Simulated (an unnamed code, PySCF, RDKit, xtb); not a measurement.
# Which structure has the formula C2H6AlFSi?, part 2 of 3

Task: start from the formula C2H6AlFSi, draw up candidate structures, narrow them down in stages, and characterise the one that lies lowest at 298.15 K.

xtb, the unnamed code and PySCF; isolated molecules.

## 7. The relaxed candidates

| label | spin | r2SCAN-D4/def2-SVP (kcal/mol) | B3LYP/6-31G*, relaxed (kcal/mol) | time |
| --- | --- | --- | --- | --- |
| c574a | singlet | 0.0 | 0.0 | 13 s |
| c518a | singlet | 19.4 | 15.9 | 39 s |
| c866b | singlet | 25.0 | 20.3 | 20 s |

c574a: Bond lengths: C1–Al3 1.971 Å, C2–Al3 1.971 Å, Al3–F4 1.661 Å, C1–Si5 1.918 Å, C2–Si5 1.918 Å, C1–H6 1.096 Å, C1–H7 1.096 Å, Si5–H8 1.490 Å, Si5–H9 1.490 Å, C2–H10 1.096 Å, C2–H11 1.096 Å. Some angles: C1–Al3–C2 92.9°, C1–Al3–F4 133.6°, C2–Al3–F4 133.6°, Al3–C1–Si5 85.5°, Al3–C2–Si5 85.5°, C1–Si5–C2 96.2°, Al3–C1–H6 116.9°, Al3–C1–H7 116.8°, Si5–C1–H6 114.6°, Si5–C1–H7 114.6°.

c518a: Bond lengths: C1–C2 1.569 Å, C1–Al3 1.983 Å, Al3–F4 1.663 Å, C2–Si5 1.949 Å, Al3–Si5 2.422 Å, C1–H6 1.099 Å, C1–H7 1.095 Å, C2–H8 1.097 Å, C2–H9 1.098 Å, Si5–H10 1.493 Å, Si5–H11 1.494 Å. Some angles: C1–C2–Si5 107.8°, C2–C1–Al3 95.2°, C1–Al3–F4 134.6°, C1–Al3–Si5 80.0°, F4–Al3–Si5 145.3°, C2–Si5–Al3 73.4°, C1–C2–H8 112.3°, C1–C2–H9 109.7°, Si5–C2–H8 112.7°, Si5–C2–H9 107.2°.

c866b: Bond lengths: C2–Al3 1.904 Å, Al3–F4 1.674 Å, C1–Si5 1.874 Å, C2–Si5 1.720 Å, C1–H6 1.094 Å, C1–H7 1.096 Å, C1–H8 1.096 Å, Si5–H9 1.489 Å, C2–H10 1.091 Å, Al3–H11 1.584 Å. Some angles: C2–Al3–F4 117.5°, Al3–C2–Si5 123.1°, C1–Si5–C2 124.1°, C2–Al3–H11 126.8°, F4–Al3–H11 115.7°, Al3–C2–H10 119.5°, Si5–C2–H10 117.4°, C1–Si5–H9 113.7°, C2–Si5–H9 122.2°, Si5–C1–H6 109.2°.

## 8. Are they minima? Harmonic frequencies

The lowest few in one piece go on as finalists. Harmonic vibrations at B3LYP/6-31G* test each finalist and give the zero-point energy and the thermal terms. The first, c574a:

input.yaml

```yaml
crystal:
  periodic: [false, false, false]
  atoms:
    - symbol: C
      position_ang: [0.302922, -0.060376, 1.586175]
    - symbol: C
      position_ang: [-2.170206, -0.788075, 0.356791]
    - symbol: Al
      position_ang: [-0.299987, -1.405489, 0.277609]
    - symbol: F
      position_ang: [0.474729, -2.603837, -0.571563]
    - symbol: Si
      position_ang: [-1.530323, 0.502603, 1.623193]
    - symbol: H
      position_ang: [1.007012, 0.699818, 1.227981]
    - symbol: H
      position_ang: [0.683796, -0.436604, 2.542961]
    - symbol: H
      position_ang: [-1.707269, 1.904203, 1.149414]
    - symbol: H
      position_ang: [-2.151326, 0.341386, 2.968044]
    - symbol: H
      position_ang: [-2.907828, -1.493303, 0.757558]
    - symbol: H
      position_ang: [-2.590270, -0.358625, -0.560305]
basis:
  gaussian:
    orbitals: 6-31G_st_-spherical.json
hamiltonian:
  xc: {name: B3LYP}
scf:
  lower_state_search: off
phonons: {}
```

The basis set 6-31G* is read from a file made from the Basis Set Exchange's data (not shown).

On the command line:

```sh
$ dft run input.yaml --threads 2 --pin off --max-ram 4350MiB --events-out events.jsonl --progress --plain --runs-dir runs
```

Output (excerpt; [...] marks lines left out):

```text
Warning: RAYON_NUM_THREADS=2 ignored (pool sized by the plan → 2); use --threads N
Functional definition: B3LYP
  name "B3LYP"
[...]
1010 factors; integrals over basis functions are off by at most 6.2e-4 eV
[...]
mean field -19365.35744797 eV, -711.6637599023 hartree, gradient 1.6e-6 eV, S^2 0.000000; 0 other end points of the search recorded, 0 dependent functions left out
[...]
Atom 10 at    -2.590270    -0.358625    -0.560305 Å, force     0.000170    -0.000248    -0.000077 eV/Å
Dipole moment:    -0.079337     0.121797     0.087500 e Å
Vibrations: 28.51 147.23 201.27 365.90 378.44 436.28 568.85 575.61 593.44 674.79 689.20 697.47 833.24 882.79 894.84 928.98 936.97 941.82 967.39 1417.95 1429.26 2222.62 2235.35 3070.53 3071.93 3118.67 3119.52 cm⁻¹, zero-point energy 1.948342 eV
Checks for a lower state left out: stability, starts, cluster_reference, orbital_swaps, neighbouring_geometries, increment
```

Run time: 2 min. Hardware: 2 threads of Arm Neoverse V2, shared host.

## 9. Zero-point energy and free-energy terms

At 298.15 K and 1 atm, ideal gas, rigid rotor and harmonic oscillator:

| label | SMILES | spin | point group | lowest mode (cm⁻¹) | zero-point (kcal/mol) | G − E (kcal/mol) |
| --- | --- | --- | --- | --- | --- | --- |
| c574a | [F][Al]1[CH2][SiH2][CH2]1 ‡ | singlet | C2v | 28 | 44.9 | 25.3 |
| c518a | [F][Al]1[CH2]C[SiH2]1 | singlet | C1 | 76 | 46.2 | 26.1 |
| c866b | C/[SiH]=[CH]\[AlH][F] | singlet | Cs | 78 | 44.4 | 24.1 |

Chiral structures get −RT ln 2 for their mirror image.

‡ marks the bonded skeleton alone, with all bonds drawn single: no Lewis structure was assigned that passes a check against the bond lengths.

## 10. Last filter: a higher level

Each finalist gets a single point at CCSD(T)/def2-SVP + MP2/def2-TZVPP - MP2/def2-SVP.

c574a, CCSD(T)/def2-SVP:

input.yaml

```yaml
crystal:
  periodic: [false, false, false]
  atoms:
    - {symbol: C, position_ang: [0.302922, -0.060376, 1.586175]}
    - {symbol: C, position_ang: [-2.170206, -0.788075, 0.356791]}
    - {symbol: Al, position_ang: [-0.299987, -1.405489, 0.277609]}
    - {symbol: F, position_ang: [0.474729, -2.603837, -0.571563]}
    - {symbol: Si, position_ang: [-1.530323, 0.502603, 1.623193]}
    - {symbol: H, position_ang: [1.007012, 0.699818, 1.227981]}
    - {symbol: H, position_ang: [0.683796, -0.436604, 2.542961]}
    - {symbol: H, position_ang: [-1.707269, 1.904203, 1.149414]}
    - {symbol: H, position_ang: [-2.151326, 0.341386, 2.968044]}
    - {symbol: H, position_ang: [-2.907828, -1.493303, 0.757558]}
    - {symbol: H, position_ang: [-2.590270, -0.358625, -0.560305]}
basis:
  gaussian:
    orbitals: def2-SVP
correlation:
  method: ccsd_t
  frozen_orbitals: {C: 1, H: 0, F: 1, Si: 5, Al: 5}
```

On the command line:

```sh
$ dft run input.yaml --threads 2 --pin off --max-ram 4350MiB --events-out events.jsonl --progress --plain --runs-dir runs
```

Output (excerpt; [...] marks lines left out):

```text
Warning: RAYON_NUM_THREADS=2 ignored (pool sized by the plan → 2); use --threads N
Functional definition: HF
  name "HF"
[...]
1060 factors; integrals over basis functions are off by at most 1.1e-3 eV
[...]
mean field -19300.70319442 eV, -709.2877599086 hartree, gradient 8.2e-7 eV, S^2 0.000000; 0 other end points of the search recorded, 0 dependent functions left out
13 core orbitals not correlated: weight in the atoms' cores, before any rotation towards them, 1.000 or more for the frozen orbitals, at most 0.000 for the correlated occupied ones
reference -19300.70319442 eV, -709.2877599086 hartree; 14, 14 occupied and 81, 81 virtual orbitals, 1060 factors
second order -16.99311386 eV of doubles, -0.00000000 eV of singles
cycle   1  -17.71724754 eV  change   -7.2e-1 eV  update   9.9e-2
[...]
cycle   9  -18.26400516 eV  change   -9.3e-6 eV  update   2.0e-5
perturbative correction -0.49893367 eV, -0.0183354742 hartree
Total energy: -19319.46613326 eV, -709.9772851927 hartree
```

It took 8.4 s on 2 threads of Arm Neoverse V2, shared host.

## 11. c574a at MP2/def2-TZVPP

input.yaml, as its differences from that of step 10:

```diff
@@ -16,5 +16,5 @@
   gaussian:
-    orbitals: def2-SVP
+    orbitals: def2-TZVPP
 correlation:
-  method: ccsd_t
+  method: mp2
   frozen_orbitals: {C: 1, H: 0, F: 1, Si: 5, Al: 5}
```

On the command line:

```sh
$ dft run input.yaml --threads 2 --pin off --max-ram 4350MiB --events-out events.jsonl --progress --plain --runs-dir runs
```

Output (excerpt; [...] marks lines left out):

```text
Warning: RAYON_NUM_THREADS=2 ignored (pool sized by the plan → 2); use --threads N
Functional definition: HF
  name "HF"
[...]
1534 factors; integrals over basis functions are off by at most 8.3e-4 eV
[...]
mean field -19311.70879409 eV, -709.6922082363 hartree, gradient 7.5e-6 eV, S^2 0.000000; 0 other end points of the search recorded, 0 dependent functions left out
13 core orbitals not correlated: weight in the atoms' cores, before any rotation towards them, 1.000 or more for the frozen orbitals, at most 0.000 for the correlated occupied ones
reference -19311.70879409 eV, -709.6922082363 hartree; 14, 14 occupied and 234, 234 virtual orbitals, 1534 factors
second order -21.59520261 eV of doubles, -0.00000000 eV of singles
Total energy: -19333.30399670 eV, -710.4858172945 hartree
```

Run time: 6.6 s. Hardware: 2 threads of Arm Neoverse V2, shared host.

## 12. c518a at CCSD(T)/def2-SVP

input.yaml

```yaml
crystal:
  periodic: [false, false, false]
  atoms:
    - {symbol: C, position_ang: [-1.623997, 0.488969, 0.240379]}
    - {symbol: C, position_ang: [-0.114511, 0.346908, 0.645920]}
    - {symbol: Al, position_ang: [-1.260559, 0.932757, -1.657566]}
    - {symbol: F, position_ang: [-2.170338, 0.940002, -3.050080]}
    - {symbol: Si, position_ang: [0.955161, 1.226303, -0.725677]}
    - {symbol: H, position_ang: [-2.073581, 1.359526, 0.739150]}
    - {symbol: H, position_ang: [-2.231482, -0.379309, 0.515055]}
    - {symbol: H, position_ang: [0.083849, 0.736453, 1.651670]}
    - {symbol: H, position_ang: [0.170140, -0.713109, 0.648496]}
    - {symbol: H, position_ang: [2.195165, 0.486611, -1.103815]}
    - {symbol: H, position_ang: [1.368813, 2.605827, -0.327225]}
basis:
  gaussian: {orbitals: def2-SVP}
total_charge: 0
correlation: {method: ccsd_t, frozen_orbitals: {C: 1, H: 0, F: 1, Si: 5, Al: 5}}
```

On the command line:

```sh
$ dft run input.yaml --threads 2 --pin off --max-ram 4350MiB --events-out events.jsonl --progress --plain --runs-dir runs
```

Output (excerpt; [...] marks lines left out):

```text
Warning: RAYON_NUM_THREADS=2 ignored (pool sized by the plan → 2); use --threads N
Functional definition: HF
  name "HF"
[...]
1056 factors; integrals over basis functions are off by at most 1.4e-3 eV
[...]
mean field -19299.88443257 eV, -709.2576709654 hartree, gradient 4.5e-6 eV, S^2 0.000000; 0 other end points of the search recorded, 0 dependent functions left out
13 core orbitals not correlated: weight in the atoms' cores, before any rotation towards them, 1.000 or more for the frozen orbitals, at most 0.000 for the correlated occupied ones
reference -19299.88443257 eV, -709.2576709654 hartree; 14, 14 occupied and 81, 81 virtual orbitals, 1056 factors
second order -17.01318099 eV of doubles, -0.00000000 eV of singles
cycle   1  -17.78434787 eV  change   -7.7e-1 eV  update   1.0e-1
[...]
cycle   9  -18.36573709 eV  change   -1.2e-5 eV  update   2.6e-5
perturbative correction -0.51072189 eV, -0.0187686831 hartree
Total energy: -19318.76089155 eV, -709.9513680380 hartree
```

It took 8.1 s on 2 threads of Arm Neoverse V2, shared host.

## 13. Free energies and the winner

Energies in kcal/mol from c574a; G adds the thermal terms to the CCSD(T)/def2-SVP + MP2/def2-TZVPP - MP2/def2-SVP energy. The columns left of the relaxed level are at the tight-binding geometries.

```
label                       SMILES     spin  GFN2-xTB  HF/STO-3G  r2SCAN-D4/def2-SVP  B3LYP/6-31G*  HF/def2-SVP  MP2/def2-SVP  CCSD(T)/def2-SVP + MP2/def2-TZVPP - MP2/def2-SVP     G  share at equilibrium     T1
c574a  [F][Al]1[CH2][SiH2][CH2]1 ‡  singlet       0.0        0.0                 0.0           0.0          0.0           0.0                                               0.0   0.0               100.0 %  0.013
c866b        C/[SiH]=[CH]\[AlH][F]  singlet       7.2       61.1                25.0          20.3         19.1          21.2                                              21.2  19.9               < 0.1 %  0.014
c518a        [F][Al]1[CH2]C[SiH2]1  singlet      -2.1       22.1                19.4          15.9         18.9          18.4                                              19.9  20.7               < 0.1 %  0.013
```

‡ marks the bonded skeleton alone, with all bonds drawn single: no Lewis structure was assigned that passes a check against the bond lengths.

Lowest found: c574a, `[F][Al]1[CH2][SiH2][CH2]1` ‡, a singlet of point group C2v. Bond lengths: C1–Al3 1.971 Å, C2–Al3 1.971 Å, Al3–F4 1.661 Å, C1–Si5 1.918 Å, C2–Si5 1.918 Å, C1–H6 1.096 Å, C1–H7 1.096 Å, Si5–H8 1.490 Å, Si5–H9 1.490 Å, C2–H10 1.096 Å, C2–H11 1.096 Å. Some angles: C1–Al3–C2 92.9°, C1–Al3–F4 133.6°, C2–Al3–F4 133.6°, Al3–C1–Si5 85.5°, Al3–C2–Si5 85.5°, C1–Si5–C2 96.2°, Al3–C1–H6 116.9°, Al3–C1–H7 116.8°, Si5–C1–H6 114.6°, Si5–C1–H7 114.6°.

```xyz
11

C     0.3029   -0.0604    1.5862
C    -2.1702   -0.7881    0.3568
Al   -0.3000   -1.4055    0.2776
F     0.4747   -2.6038   -0.5716
Si   -1.5303    0.5026    1.6232
H     1.0070    0.6998    1.2280
H     0.6838   -0.4366    2.5430
H    -1.7073    1.9042    1.1494
H    -2.1513    0.3414    2.9680
H    -2.9078   -1.4933    0.7576
H    -2.5903   -0.3586   -0.5603
```

‡ marks the bonded skeleton alone, with all bonds drawn single: no Lewis structure was assigned that passes a check against the bond lengths.

## 14. Density, orbitals and dipole (PBE0/def2-TZVPD)

input.yaml

```yaml
crystal:
  periodic: [false, false, false]
  atoms:
    - symbol: C
      position_ang: [0.302922, -0.060376, 1.586175]
    - symbol: C
      position_ang: [-2.170206, -0.788075, 0.356791]
    - symbol: Al
      position_ang: [-0.299987, -1.405489, 0.277609]
    - symbol: F
      position_ang: [0.474729, -2.603837, -0.571563]
    - symbol: Si
      position_ang: [-1.530323, 0.502603, 1.623193]
    - symbol: H
      position_ang: [1.007012, 0.699818, 1.227981]
    - symbol: H
      position_ang: [0.683796, -0.436604, 2.542961]
    - symbol: H
      position_ang: [-1.707269, 1.904203, 1.149414]
    - symbol: H
      position_ang: [-2.151326, 0.341386, 2.968044]
    - symbol: H
      position_ang: [-2.907828, -1.493303, 0.757558]
    - symbol: H
      position_ang: [-2.590270, -0.358625, -0.560305]
basis:
  gaussian: {orbitals: def2-TZVPD}
hamiltonian: {xc: {name: PBE0}}
output: {forces: true, orbitals: {seedname: orbitals}}
```

On the command line:

```sh
$ dft run input.yaml --threads 2 --pin off --max-ram 4350MiB --events-out events.jsonl --progress --plain --runs-dir runs
```

Output (excerpt; [...] marks lines left out):

```text
Warning: RAYON_NUM_THREADS=2 ignored (pool sized by the plan → 2); use --threads N
Functional definition: PBE0
  name "PBE0"
[...]
1441 factors; their error is unknown
[...]
mean field -19356.37642438 eV, -711.3337133728 hartree, gradient 5.0e-5 eV, S^2 0.000000; 0 other end points of the search recorded, 0 dependent functions left out
[...]
reference -19356.37647260 eV, -711.3337151449 hartree; 27, 27 occupied and 227, 227 virtual orbitals, 1441 factors
[...]
Atom 6 at     0.683796    -0.436604     2.542961 Å, force    -0.044776     0.037084    -0.089881 eV/Å
Atom 7 at    -1.707269     1.904203     1.149414 Å, force     0.006774    -0.032934     0.006063 eV/Å
Atom 8 at    -2.151326     0.341386     2.968044 Å, force     0.015534    -0.001826    -0.030478 eV/Å
Atom 9 at    -2.907828    -1.493303     0.757558 Å, force     0.073112     0.071628    -0.031397 eV/Å
Atom 10 at    -2.590270    -0.358625    -0.560305 Å, force     0.043448    -0.034586     0.091476 eV/Å
Dipole moment:    -0.092438     0.142120     0.101824 e Å
```

It took 12 s on 2 threads of Arm Neoverse V2, shared host; peak memory 0.8 GiB.

## 15. Frequencies after a tight-binding relaxation (GFN2-xTB)

start.xyz

```xyz
11
c574a
C      0.302922    -0.060376     1.586175
C     -2.170206    -0.788075     0.356791
Al    -0.299987    -1.405489     0.277609
F      0.474729    -2.603837    -0.571563
Si    -1.530323     0.502603     1.623193
H      1.007012     0.699818     1.227981
H      0.683796    -0.436604     2.542961
H     -1.707269     1.904203     1.149414
H     -2.151326     0.341386     2.968044
H     -2.907828    -1.493303     0.757558
H     -2.590270    -0.358625    -0.560305
```

On the command line:

```sh
$ xtb start.xyz --gfn 2 --ohess tight
```

Output (excerpt; [...] marks lines left out):

```text
[...]
         ::                     SUMMARY                     ::
         :::::::::::::::::::::::::::::::::::::::::::::::::::::
         :: total energy             -14.908854826845 Eh    ::
         :: gradient norm              0.000386392272 Eh/a0 ::
         :: HOMO-LUMO gap              3.639377357525 eV    ::
         ::.................................................::
         :: SCC energy               -15.045251708626 Eh    ::
         :: -> isotropic ES            0.049397648887 Eh    ::
         :: -> anisotropic ES          0.004878696075 Eh    ::
         :: -> anisotropic XC          0.000048951630 Eh    ::
         :: -> dispersion             -0.006403075038 Eh    ::
         :: repulsion energy           0.136396881780 Eh    ::
         :: add. restraining           0.000000000000 Eh    ::
         :: total charge               0.000000000000 e     ::
         :::::::::::::::::::::::::::::::::::::::::::::::::::::
[...]
          | TOTAL ENERGY              -14.908854826845 Eh   |
          | TOTAL ENTHALPY            -14.831816091036 Eh   |
          | TOTAL FREE ENERGY         -14.870910104362 Eh   |
          | GRADIENT NORM               0.000386404198 Eh/α |
[...]
```

(Continued in part 3 of 3.)
